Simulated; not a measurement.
**WSe: a scan of the volume**

Aim, for WSe: follow energy and moments against volume.

Program: an electronic-structure code. Level of theory: DFT PBE+U, scalar-relativistic, plane waves, PAW. These are calculated values, not measurements.

6 further runs of the same task are left out: 6 that didn't finish. Runs told in other sessions of the task aren't counted.

### 1 The starting structure

The structure is cubic, space group F-43m (No. 216). Conventional cell: a = 6.247 Å, b = 6.247 Å, c = 6.247 Å, α = 90.00°, β = 90.00°, γ = 90.00°. W (site symmetry -43m) is surrounded by 4 Se at 2.70 Å. Se (site symmetry -43m) is surrounded by 4 W at 2.70 Å.

Structure file:

```cif
data_structure
_symmetry_space_group_name_H-M 'F-43m'
_symmetry_Int_Tables_number 216
_cell_length_a 6.2468
_cell_length_b 6.2468
_cell_length_c 6.2468
_cell_angle_alpha 90.000
_cell_angle_beta 90.000
_cell_angle_gamma 90.000
_cell_volume 243.76
loop_
_atom_site_label
_atom_site_type_symbol
_atom_site_symmetry_multiplicity
_atom_site_Wyckoff_symbol
_atom_site_fract_x
_atom_site_fract_y
_atom_site_fract_z
_atom_site_occupancy
W1 W 4 a 0.00000 0.00000 0.00000 1
Se1 Se 4 d 0.25000 0.25000 0.75000 1
```

This cell was relaxed beforehand with the same method: volume 30.47 Å³/atom, gap on the mesh none (metal), site moments up to 3.0 μB.

The structure is invented: a known structure type filled with these elements, not a reported compound.

### 2 V/V0 = 0.8, start: ferromagnetic

input.yaml

```yaml
crystal:
  lattice:
    - [0.0, 2.8994965976, 2.8994965976]
    - [2.8994965976, 0.0, 2.8994965976]
    - [2.8994965976, 2.8994965976, 0.0]
  atoms:
    - { symbol: W, position: [0.0, 0.0, 0.0], spin: 1.0 }
    - { symbol: Se, position: [0.25, 0.25, 0.25] }
basis:
  ecutwfc: 420
kpoints:
  mp_grid: { grid: [12, 12, 12] }
hamiltonian:
  xc: pbe
  hubbard: { sites: [{ species: W, l: d, u_eff: 6.2 }] }
scf:
  occupations: { method: gaussian, width: 0.1 }
output:
  forces: true
  stress: true
  eigenvalues: true
  populations: true
magnetization:
  spin_polarized: true
```

The run is started by

```bash
> dft run input.yaml --threads 1 --pin off --max-ram 2560MiB --backend cpu --events-out ev --progress --plain --runs-dir out
```

Log:

```text
Warning: RAYON_NUM_THREADS=1 ignored (pool sized by the plan → 1); use --threads N
W: projections on atomic orbitals take those of the free atom [Kr 4d10 4f14] 5s2 5p6 5d4 6s2, of charge +0.00 (hamiltonian.pseudopotentials.projection_atoms); the dataset's partial waves leave at most 6.5e-5 of an orbital's norm unspanned inside its sphere
Se: projections on atomic orbitals take those of the free atom [Ar] 3d10 4s2 4p4, of charge +0.00 (hamiltonian.pseudopotentials.projection_atoms); the dataset's partial waves leave at most 2.3e-6 of an orbital's norm unspanned inside its sphere
Engine: dft, x86_64-unknown-linux-gnu
Pseudopotentials: kind: paw
Pseudopotential: W, paw, valence charge 14, recommended cutoff 420 eV (normal), W.paw
Pseudopotential: Se, paw, valence charge 16, recommended cutoff 420 eV (normal), Se.paw
Functional definition: PBE
  parameter kappa = 0.804
  parameter beta = 0.06672455060314922
  exchange = pbe_x(kappa = kappa, mu = beta*pi^2/3)
  correlation = pbe_c(beta = beta)
Crystal: 2 atoms, lattice volume = 48.753 Å³
Basis set: ecut = 420 eV, 941 PW (Γ), exchange–correlation on 60×60×60 points (8 copies of the dense FFT grid, shifted against one another)
Bands: 20, of which v1, the nominal top of the filled ones, is band 15 counted from 1 (14 counted from 0)
Symmetry: 24 space group operations
Space group: F-43m (ITA 216), of the structure as read, at distance tolerance 3.7e-5 Å
Magnetic group: BNS 216.74 (UNI 1576), of the structure as read, at distance tolerance 3.7e-5 Å
k-points: 72 of 1728 (time reversal used)
Non-local potential: W, projectors of the file, l = 0: 3, l = 1: 2, l = 2: 2, l = 3: 1
Non-local potential: Se, projectors of the file, l = 0: 2, l = 1: 2, l = 2: 3, l = 3: 1
PAW form: soft (Blöchl's): semilocal exchange-correlation on the pseudo side does not see the compensation charge
PAW one-centre angular grid: W, 590 points (default); XC on 64 Gauss nodes
PAW one-centre angular grid: Se, 590 points (default); XC on 64 Gauss nodes
Initial density: superposition of atomic densities (chi_scale 0.1, normalization cell)
Starting moments: Σ|m| = 1 μB on 1 of 2 sites
Initial wavefunctions: pseudopotential atomic-orbital guess
Functional: x = pbe(κ = 0.804, μ = 0.2195149727645171), c = pbe(β = 0.06672455060314922)
iter 1 solved again at ethr=1.22e-3 eV; its pass at ethr=3.10e-3 eV (dr2=3.66e-1 eV) is discarded
SCF iter   1: F=—  HF=-15844.197801 eV  |F-HF|=—  |Δ(HF+E_count)|=         —  Δρ=2.54e-2 (↑2.54e-2 ↓2.50e-2)  dr2=3.68e-1  dr2_m=1.75e-1  M=1.722 μB ∫|m|=1.823 μB  β_m=1.00  ethr=1.22e-3  ⟨swp⟩=1.0  Hψ=17710  notcnv=0
preconditioner: auto → Kerker (q_TF=auto, 2.516 Å⁻¹)  [metal: Δε(μ)=0.014 eV  Ē_g=8.549 eV  σ=0.100 eV  W_gap=0.08  n_scr=14 (ndim 8)  ℏωp=18.4 eV  f_vac=0.004  D(μ)=2.76/eV (n_scr^D=26)]
spin=Collinear: Kerker preconditioning applied to the charge; magnetization (m = ρ↑ − ρ↓) channel mixes plain (no charge-response kernel on spin).
SCF iter   2: F=—  HF=-15844.990854 eV  |F-HF|=—  |Δ(HF+E_count)|=   7.93e-1  Δρ=1.82e-2 (↑1.82e-2 ↓1.80e-2)  dr2=1.82e-1  dr2_m=9.51e-2  M=2.382 μB ∫|m|=2.544 μB  β_m=1.00  ethr=1.22e-3  ⟨swp⟩=2.0  Hψ=4560  notcnv=0
SCF iter   3: F=—  HF=-15845.592474 eV  |F-HF|=—  |Δ(HF+E_count)|=   6.02e-1  Δρ=1.30e-2 (↑1.30e-2 ↓9.65e-3)  dr2=7.79e-2  dr2_m=4.52e-2  M=2.834 μB ∫|m|=3.049 μB  β_m=1.00  ethr=6.05e-4  ⟨swp⟩=2.0  Hψ=4541  notcnv=0  defer=29
SCF iter   4: F=—  HF=-15846.008536 eV  |F-HF|=—  |Δ(HF+E_count)|=   4.16e-1  Δρ=8.44e-3 (↑8.44e-3 ↓5.23e-3)  dr2=2.01e-2  dr2_m=1.82e-2  M=3.120 μB ∫|m|=3.382 μB  β_m=1.00  ethr=2.60e-4  ⟨swp⟩=2.0  Hψ=4337  notcnv=0  defer=34
SCF iter   5: F=—  HF=-15846.313723 eV  |F-HF|=—  |Δ(HF+E_count)|=   3.05e-1  Δρ=7.45e-3 (↑7.45e-3 ↓4.59e-3)  dr2=2.20e-2  dr2_m=1.43e-2  M=3.391 μB ∫|m|=3.678 μB  β_m=1.00  ethr=6.69e-5  ⟨swp⟩=2.2  Hψ=4929  notcnv=0  defer=62
SCF iter   6: F=—  HF=-15846.549911 eV  |F-HF|=—  |Δ(HF+E_count)|=   2.36e-1  Δρ=5.44e-3 (↑5.44e-3 ↓5.37e-3)  dr2=1.16e-2  dr2_m=1.11e-2  M=3.669 μB ∫|m|=3.962 μB  β_m=1.00  ethr=6.69e-5  ⟨swp⟩=2.0  Hψ=4610  notcnv=0  defer=68
SCF iter   7: F=—  HF=-15846.769262 eV  |F-HF|=—  |Δ(HF+E_count)|=   2.19e-1  Δρ=5.47e-3 (↑4.35e-3 ↓5.47e-3)  dr2=4.85e-3  dr2_m=1.02e-2  M=3.956 μB ∫|m|=4.249 μB  β_m=1.00  ethr=3.87e-5  ⟨swp⟩=2.0  Hψ=5615  notcnv=0  defer=77
SCF iter   8: F=—  HF=-15846.959103 eV  |F-HF|=—  |Δ(HF+E_count)|=   1.90e-1  Δρ=4.52e-3 (↑4.52e-3 ↓2.04e-3)  dr2=2.09e-2  dr2_m=2.79e-3  M=4.000 μB ∫|m|=4.353 μB  β_m=1.00  ethr=1.62e-5  ⟨swp⟩=2.3  Hψ=5948  notcnv=0  defer=79
SCF iter   9: F=—  HF=-15847.061393 eV  |F-HF|=—  |Δ(HF+E_count)|=   1.02e-1  Δρ=4.04e-3 (↑4.04e-3 ↓2.02e-3)  dr2=2.61e-2  dr2_m=1.01e-3  M=4.000 μB ∫|m|=4.396 μB  β_m=0.30  ethr=1.62e-5  ⟨swp⟩=1.8  Hψ=3786  notcnv=0  defer=79
Mixer restart at iter 9: flushing history
spin-set hold released at iteration 9 (site moments contracting): the magnetisation degrees of freedom join the quasi-Newton model from the next iteration; the mixer history was flushed
SCF iter  10: F=—  HF=-15847.114148 eV  |F-HF|=—  |Δ(HF+E_count)|=   5.28e-2  Δρ=3.44e-3 (↑3.44e-3 ↓1.76e-3)  dr2=1.74e-2  dr2_m=9.88e-4  M=4.000 μB ∫|m|=4.416 μB  β_m=0.65  ethr=1.62e-5  ⟨swp⟩=2.4  Hψ=4494  notcnv=0  defer=80
SCF iter  11: F=—  HF=-15847.179478 eV  |F-HF|=—  |Δ(HF+E_count)|=   6.53e-2  Δρ=1.02e-3 (↑1.02e-3 ↓8.66e-4)  dr2=1.49e-3  dr2_m=1.89e-4  M=4.000 μB ∫|m|=4.481 μB  β_m=0.82  ethr=1.62e-5  ⟨swp⟩=2.1  Hψ=5511  notcnv=0  defer=85
SCF iter  12: F=—  HF=-15847.180299 eV  |F-HF|=—  |Δ(HF+E_count)|=   8.20e-4  Δρ=3.76e-4 (↑3.21e-4 ↓3.76e-4)  dr2=3.72e-4  dr2_m=8.90e-6  M=4.000 μB ∫|m|=4.487 μB  β_m=0.81  ethr=4.96e-6  ⟨swp⟩=2.0  Hψ=5112  notcnv=0  defer=85
SCF iter  13: F=—  HF=-15847.180441 eV  |F-HF|=—  |Δ(HF+E_count)|=   1.43e-4  Δρ=1.52e-4 (↑1.52e-4 ↓1.44e-4)  dr2=6.16e-5  dr2_m=1.47e-6  M=4.000 μB ∫|m|=4.490 μB  β_m=0.91  ethr=1.24e-6  ⟨swp⟩=2.0  Hψ=4787  notcnv=0  defer=85
SCF iter  14: F=—  HF=-15847.180492 eV  |F-HF|=—  |Δ(HF+E_count)|=   5.10e-5  Δρ=5.79e-5 (↑5.79e-5 ↓5.62e-5)  dr2=8.55e-6  dr2_m=2.85e-7  M=4.000 μB ∫|m|=4.490 μB  β_m=0.95  ethr=2.05e-7  ⟨swp⟩=2.0  Hψ=4836  notcnv=0  defer=91
SCF iter  15: F=—  HF=-15847.180499 eV  |F-HF|=—  |Δ(HF+E_count)|=   6.54e-6  Δρ=1.31e-5 (↑1.10e-5 ↓1.31e-5)  dr2=2.73e-7  dr2_m=1.40e-8  M=4.000 μB ∫|m|=4.490 μB  β_m=0.98  ethr=2.85e-8  ⟨swp⟩=2.6  Hψ=4231  notcnv=0  defer=91
SCF iter  16: F=-15847.180499 eV  HF=-15847.180499 eV  |F-HF|=9.43e-9  |Δ(HF+E_count)|=   1.25e-7  Δρ=3.28e-6 (↑3.28e-6 ↓2.56e-6)  dr2=1.58e-8  dr2_m=1.55e-9  M=4.000 μB ∫|m|=4.490 μB  ethr=3.33e-10  ⟨swp⟩=7.2  Hψ=12451  notcnv=0
SCF 1 converged in 16 iterations: F = -15847.180499 eV  dr2 = 1.58e-8
SCF converged after 16 iterations
Magnetization: 4.0000 μB (17.0000 up, 13.0000 down)
Absolute magnetization: 4.4652 μB (∫|ρ↑−ρ↓|, with the PAW one-centre terms)
Spin contamination: 0.1757 ħ² per cell (⟨S²⟩ above its minimum at these occupations)
Per-site moments (μB) at R_I (Å): [(2.5850846438365083, 1.0358030560796103), (-0.19594619395627647, 1.0358030560796103)]
Free energy (F): -15847.180499 eV
Harris-Foulkes:  -15847.180499 eV  (|F-HF|=9.43e-9)
Internal energy: -15847.175377 eV  (E = F + TS)
E sigma→0 (E₀):  -15847.177938 eV
Entropy (-TS):   -0.005122 eV (-2.561 meV/atom)
Fermi energy:    11.795963 eV
--- Per-component energies (eV) ---
  E_band       = -580.614478
  E_kinetic    = 577.384660
  E_local      = -3628.963590  (includes V_loc(G=0)·N_el)
  E_nonlocal   = -589.783326
  E_hartree    = 1658.749887
  E_xc         = -371.898208
  E_vxc        = -338.062291  (∫ρ·V_xc dr)
  E_hubbard    = 2.651257  (on-site DFT+U / exact-exchange correction)
  E_vhub       = -9.666277  (the Hubbard potential's part of the band-sum identity)
  E_paw        = -10476.296738  (= ΣΔE_a)
  E_vpaw       = 90.972747  (= ΣTr[D̂ρ^β])
  E_aug_tail   = -0.000641  (compensation charges beyond the density's cutoff)
  E_ewald      = -3019.018678
  E_smearing   = -0.005122  (= −TS)
  E_closure    = 0.000000  (closes the sum)
  Σ components = -15847.180499   (vs F -15847.180499, Δ=0.00e0)
--- Forces (eV/Å), atoms counted from 1 ---
  atom   1  W      0.00000000    -0.00000000     0.00000000
  atom   2  Se    -0.00000000     0.00000000    -0.00000000
  max |Σ_I F_I| component: 2.31e-17 eV/Å
--- Stress (GPa, compression-positive) ---
       19.050693      -0.000000       0.000000
       -0.000000      19.050693      -0.000000
        0.000000      -0.000000      19.050693
  P = ⅓ Tr σ = 19.0507 GPa (190.507 kbar)
--- Band table (eV; the first three rows and the last of 144) ---
  k-point 0 ↑: bands = ["-62.4607", "-36.9350", "-36.9350", "-36.9350", "-36.9236", "-36.9236", "-27.0836", "-27.0836", "-27.0836", "-3.3557", "5.1512", "5.1512", "5.1512", "7.4743", "7.4743", "11.1456", "14.5064", "14.5064", "14.5064", "17.7692"]
  k-point 1 ↑: bands = ["-62.4607", "-36.9349", "-36.9349", "-36.9348", "-36.9236", "-36.9236", "-27.0861", "-27.0840", "-27.0840", "-3.3190", "5.0848", "5.1873", "5.1873", "7.4577", "7.4577", "11.3525", "14.1590", "14.4142", "14.4142", "17.4666"]
  k-point 2 ↑: bands = ["-62.4608", "-36.9349", "-36.9349", "-36.9344", "-36.9235", "-36.9235", "-27.0927", "-27.0851", "-27.0851", "-3.2202", "4.9517", "5.2766", "5.2766", "7.4417", "7.4417", "11.7553", "13.3603", "14.1044", "14.1044", "17.0183"]
  k-point 71 ↓: bands = ["-60.9905", "-36.9751", "-36.9748", "-36.9743", "-36.9664", "-36.9662", "-25.1109", "-25.0976", "-25.0929", "-2.2590", "6.4813", "7.0594", "7.7794", "13.3908", "14.7539", "15.9536", "16.0766", "17.4610", "19.1875", "19.5156"]
Occupation matrices written to <dir>
--- Löwdin populations: 2 sites ---
  site symbol       q [e]    m [muB]
     0      W     13.4170     4.1626
     1     Se     16.3879    -0.3273
  spilling = 0.006503 (of n_electrons = 30.000000)
```

Run time: 30 s. Hardware: 1 thread of Intel Xeon Platinum 8259CL at 2.50GHz (Skylake/Cascade Lake), shared host; peak memory 0.55 GiB.

Result: -7923.5890 eV/atom at zero smearing, pressure 19.05 GPa and no gap on the mesh. Site moments in spheres: W +2.59, Se -0.20 μB; cell moment 4.00 μB. The log warns that the count of filled bands differs between k-points.

### 3 V/V0 = 0.86, start: ferromagnetic

Edit input.yaml of step 2 so:

```diff
@@ -2,5 +2,5 @@
   lattice:
-    - [0.0, 2.8994965976, 2.8994965976]
-    - [2.8994965976, 0.0, 2.8994965976]
-    - [2.8994965976, 2.8994965976, 0.0]
+    - [0.0, 2.9702437558, 2.9702437558]
+    - [2.9702437558, 0.0, 2.9702437558]
+    - [2.9702437558, 2.9702437558, 0.0]
   atoms:
```

The run is started by

```bash
> dft run input.yaml --threads 1 --pin off --max-ram 2560MiB --backend cpu --events-out ev --progress --plain --runs-dir out
```

Log:

```text
Warning: RAYON_NUM_THREADS=1 ignored (pool sized by the plan → 1); use --threads N
W: projections on atomic orbitals take those of the free atom [Kr 4d10 4f14] 5s2 5p6 5d4 6s2, of charge +0.00 (hamiltonian.pseudopotentials.projection_atoms); the dataset's partial waves leave at most 6.5e-5 of an orbital's norm unspanned inside its sphere
Se: projections on atomic orbitals take those of the free atom [Ar] 3d10 4s2 4p4, of charge +0.00 (hamiltonian.pseudopotentials.projection_atoms); the dataset's partial waves leave at most 2.3e-6 of an orbital's norm unspanned inside its sphere
[... 9 set-up lines as earlier in the session ...]
Crystal: 2 atoms, lattice volume = 52.409 Å³
Basis set: ecut = 420 eV, 965 PW (Γ), exchange–correlation on 60×60×60 points (8 copies of the dense FFT grid, shifted against one another)
Bands: 20, of which v1, the nominal top of the filled ones, is band 15 counted from 1 (14 counted from 0)
[... 2 set-up lines as earlier in the session ...]
Magnetic group: BNS 216.74 (UNI 1576), of the structure as read, at distance tolerance 3.7e-5 Å
k-points: 72 of 1728 (time reversal used)
[... 6 set-up lines as earlier in the session ...]
Starting moments: Σ|m| = 1 μB on 1 of 2 sites
[... 2 set-up lines as earlier in the session ...]
iter 1 solved again at ethr=1.24e-3 eV; its pass at ethr=3.10e-3 eV (dr2=3.72e-1 eV) is discarded
SCF iter   1: F=—  HF=-15844.071693 eV  |F-HF|=—  |Δ(HF+E_count)|=         —  Δρ=2.68e-2 (↑2.48e-2 ↓2.68e-2)  dr2=3.74e-1  dr2_m=2.20e-1  M=1.943 μB ∫|m|=2.039 μB  β_m=1.00  ethr=1.24e-3  ⟨swp⟩=1.0  Hψ=17744  notcnv=0
preconditioner: auto → Kerker (q_TF=auto, 2.486 Å⁻¹)  [metal: Δε(μ)=0.006 eV  Ē_g=8.128 eV  σ=0.100 eV  W_gap=0.03  n_scr=14 (ndim 8)  ℏωp=17.8 eV  f_vac=0.010  D(μ)=3.13/eV (n_scr^D=26)]
spin=Collinear: Kerker preconditioning applied to the charge; magnetization (m = ρ↑ − ρ↓) channel mixes plain (no charge-response kernel on spin).
SCF iter   2: F=—  HF=-15845.051989 eV  |F-HF|=—  |Δ(HF+E_count)|=   9.80e-1  Δρ=2.01e-2 (↑1.97e-2 ↓2.01e-2)  dr2=1.71e-1  dr2_m=1.46e-1  M=2.789 μB ∫|m|=2.955 μB  β_m=1.00  ethr=1.24e-3  ⟨swp⟩=2.0  Hψ=4587  notcnv=0
SCF iter   3: F=—  HF=-15845.834358 eV  |F-HF|=—  |Δ(HF+E_count)|=   7.82e-1  Δρ=1.47e-2 (↑1.47e-2 ↓1.10e-2)  dr2=1.17e-1  dr2_m=6.19e-2  M=3.341 μB ∫|m|=3.572 μB  β_m=1.00  ethr=5.70e-4  ⟨swp⟩=2.1  Hψ=4647  notcnv=0  defer=31
SCF iter   4: F=—  HF=-15846.395323 eV  |F-HF|=—  |Δ(HF+E_count)|=   5.61e-1  Δρ=1.00e-2 (↑1.00e-2 ↓8.15e-3)  dr2=2.88e-2  dr2_m=3.64e-2  M=3.828 μB ∫|m|=4.088 μB  β_m=1.00  ethr=3.89e-4  ⟨swp⟩=2.1  Hψ=4525  notcnv=0  defer=45
SCF iter   5: F=—  HF=-15846.892638 eV  |F-HF|=—  |Δ(HF+E_count)|=   4.97e-1  Δρ=5.92e-3 (↑5.92e-3 ↓4.21e-3)  dr2=3.34e-2  dr2_m=8.91e-3  M=4.000 μB ∫|m|=4.334 μB  β_m=1.00  ethr=9.61e-5  ⟨swp⟩=2.1  Hψ=4872  notcnv=0  defer=67
SCF iter   6: F=—  HF=-15847.182944 eV  |F-HF|=—  |Δ(HF+E_count)|=   2.90e-1  Δρ=3.62e-3 (↑3.62e-3 ↓2.42e-3)  dr2=1.99e-2  dr2_m=1.11e-3  M=4.000 μB ∫|m|=4.400 μB  β_m=0.30  ethr=9.61e-5  ⟨swp⟩=2.1  Hψ=4849  notcnv=0  defer=70
Mixer restart at iter 6: flushing history
spin-set hold released at iteration 6 (site moments contracting): the magnetisation degrees of freedom join the quasi-Newton model from the next iteration; the mixer history was flushed
SCF iter   7: F=—  HF=-15847.326386 eV  |F-HF|=—  |Δ(HF+E_count)|=   1.43e-1  Δρ=2.33e-3 (↑2.14e-3 ↓2.33e-3)  dr2=5.03e-3  dr2_m=1.36e-3  M=4.000 μB ∫|m|=4.441 μB  β_m=0.65  ethr=6.62e-5  ⟨swp⟩=1.6  Hψ=3330  notcnv=0  defer=70
SCF iter   8: F=—  HF=-15847.514683 eV  |F-HF|=—  |Δ(HF+E_count)|=   1.88e-1  Δρ=2.43e-3 (↑2.43e-3 ↓8.43e-4)  dr2=3.59e-3  dr2_m=1.14e-3  M=4.000 μB ∫|m|=4.564 μB  β_m=0.82  ethr=1.68e-5  ⟨swp⟩=2.4  Hψ=5709  notcnv=0  defer=71
SCF iter   9: F=—  HF=-15847.515431 eV  |F-HF|=—  |Δ(HF+E_count)|=   7.48e-4  Δρ=3.36e-4 (↑2.98e-4 ↓3.36e-4)  dr2=1.13e-4  dr2_m=2.19e-5  M=4.000 μB ∫|m|=4.577 μB  β_m=0.86  ethr=1.20e-5  ⟨swp⟩=2.2  Hψ=4625  notcnv=0  defer=73
SCF iter  10: F=—  HF=-15847.515473 eV  |F-HF|=—  |Δ(HF+E_count)|=   4.15e-5  Δρ=1.29e-4 (↑1.29e-4 ↓1.15e-4)  dr2=2.50e-5  dr2_m=2.48e-6  M=4.000 μB ∫|m|=4.580 μB  β_m=0.78  ethr=3.78e-7  ⟨swp⟩=2.0  Hψ=4805  notcnv=0  defer=73
SCF iter  11: F=—  HF=-15847.515466 eV  |F-HF|=—  |Δ(HF+E_count)|=   6.90e-6  Δρ=5.47e-5 (↑5.08e-5 ↓5.47e-5)  dr2=6.74e-6  dr2_m=2.36e-7  M=4.000 μB ∫|m|=4.581 μB  β_m=0.89  ethr=8.32e-8  ⟨swp⟩=2.0  Hψ=4869  notcnv=0  defer=83
SCF iter  12: F=—  HF=-15847.515472 eV  |F-HF|=—  |Δ(HF+E_count)|=   6.66e-6  Δρ=1.83e-5 (↑1.83e-5 ↓1.77e-5)  dr2=1.36e-6  dr2_m=1.67e-9  M=4.000 μB ∫|m|=4.581 μB  β_m=0.95  ethr=2.25e-8  ⟨swp⟩=2.0  Hψ=3528  notcnv=0  defer=83
SCF iter  13: F=-15847.515474 eV  HF=-15847.515474 eV  |F-HF|=9.31e-8  |Δ(HF+E_count)|=   1.44e-6  Δρ=5.24e-6 (↑4.88e-6 ↓5.24e-6)  dr2=7.94e-8  dr2_m=2.35e-9  M=4.000 μB ∫|m|=4.581 μB  ethr=3.33e-10  ⟨swp⟩=5.5  Hψ=12405  notcnv=0
SCF 1 converged in 13 iterations: F = -15847.515474 eV  dr2 = 7.94e-8
SCF converged after 13 iterations
Magnetization: 4.0000 μB (17.0000 up, 13.0000 down)
Absolute magnetization: 4.5564 μB (∫|ρ↑−ρ↓|, with the PAW one-centre terms)
Spin contamination: 0.2044 ħ² per cell (⟨S²⟩ above its minimum at these occupations)
Per-site moments (μB) at R_I (Å): [(2.7061874428041777, 1.0610764510313972), (-0.23926990042274593, 1.0610764510313972)]
Free energy (F): -15847.515474 eV
Harris-Foulkes:  -15847.515474 eV  (|F-HF|=9.31e-8)
Internal energy: -15847.510137 eV  (E = F + TS)
E sigma→0 (E₀):  -15847.512806 eV
Entropy (-TS):   -0.005336 eV (-2.668 meV/atom)
Fermi energy:    10.472998 eV
--- Per-component energies (eV) ---
  E_band       = -610.991192
  E_kinetic    = 574.072353
  E_local      = -3740.872860  (includes V_loc(G=0)·N_el)
  E_nonlocal   = -589.617773
  E_hartree    = 1700.478939
  E_xc         = -370.591278
  E_vxc        = -336.329101  (∫ρ·V_xc dr)
  E_hubbard    = 2.493620  (on-site DFT+U / exact-exchange correction)
  E_vhub       = -9.873998  (the Hubbard potential's part of the band-sum identity)
  E_paw        = -10476.362702  (= ΣΔE_a)
  E_vpaw       = 90.681386  (= ΣTr[D̂ρ^β])
  E_aug_tail   = -0.000668  (compensation charges beyond the density's cutoff)
  E_ewald      = -2947.109767
  E_smearing   = -0.005336  (= −TS)
  E_closure    = -0.000000  (closes the sum)
  Σ components = -15847.515474   (vs F -15847.515474, Δ=0.00e0)
--- Forces (eV/Å), atoms counted from 1 ---
  atom   1  W      0.00000000    -0.00000000    -0.00000000
  atom   2  Se    -0.00000000     0.00000000    -0.00000000
  max |Σ_I F_I| component: 9.25e-18 eV/Å
--- Stress (GPa, compression-positive) ---
       10.816630      -0.000000       0.000000
        0.000000      10.816630      -0.000000
        0.000000      -0.000000      10.816630
  P = ⅓ Tr σ = 10.8166 GPa (108.166 kbar)
--- Band table (eV; the first three rows and the last of 144) ---
  k-point 0 ↑: bands = ["-63.5825", "-37.9729", "-37.9729", "-37.9729", "-37.9642", "-37.9642", "-28.1820", "-28.1820", "-28.1820", "-4.0750", "4.3793", "4.3793", "4.3793", "6.4619", "6.4619", "9.8656", "13.0083", "13.0083", "13.0083", "16.4173"]
  k-point 1 ↑: bands = ["-63.5825", "-37.9729", "-37.9729", "-37.9728", "-37.9642", "-37.9642", "-28.1837", "-28.1823", "-28.1823", "-4.0445", "4.3185", "4.4119", "4.4119", "6.4489", "6.4489", "10.0469", "12.7028", "12.9138", "12.9138", "16.1483"]
  k-point 2 ↑: bands = ["-63.5826", "-37.9729", "-37.9729", "-37.9726", "-37.9642", "-37.9642", "-28.1882", "-28.1830", "-28.1830", "-3.9623", "4.1973", "4.4923", "4.4923", "6.4391", "6.4391", "10.3779", "12.0198", "12.6178", "12.6178", "15.7566"]
  k-point 71 ↓: bands = ["-62.0941", "-38.0193", "-38.0191", "-38.0189", "-38.0128", "-38.0126", "-26.1732", "-26.1642", "-26.1610", "-3.2194", "5.5943", "6.1975", "6.8013", "12.5948", "13.8483", "14.8992", "15.0539", "16.3007", "17.5803", "18.1147"]
Occupation matrices written to <dir>
--- Löwdin populations: 2 sites ---
  site symbol       q [e]    m [muB]
     0      W     13.4024     4.2390
     1     Se     16.4158    -0.3886
  spilling = 0.006059 (of n_electrons = 30.000000)
```

Wall time 25 s (1 thread of Intel Xeon Platinum 8259CL at 2.50GHz (Skylake/Cascade Lake), shared host); peak memory 0.55 GiB.

This run gives -7923.7564 eV/atom at zero smearing, pressure 10.82 GPa and no gap on the mesh. Site moments in spheres: W +2.71, Se -0.24 μB; cell moment 4.00 μB. The log warns that the count of filled bands differs between k-points.

(Continued in part 2 of 4.)
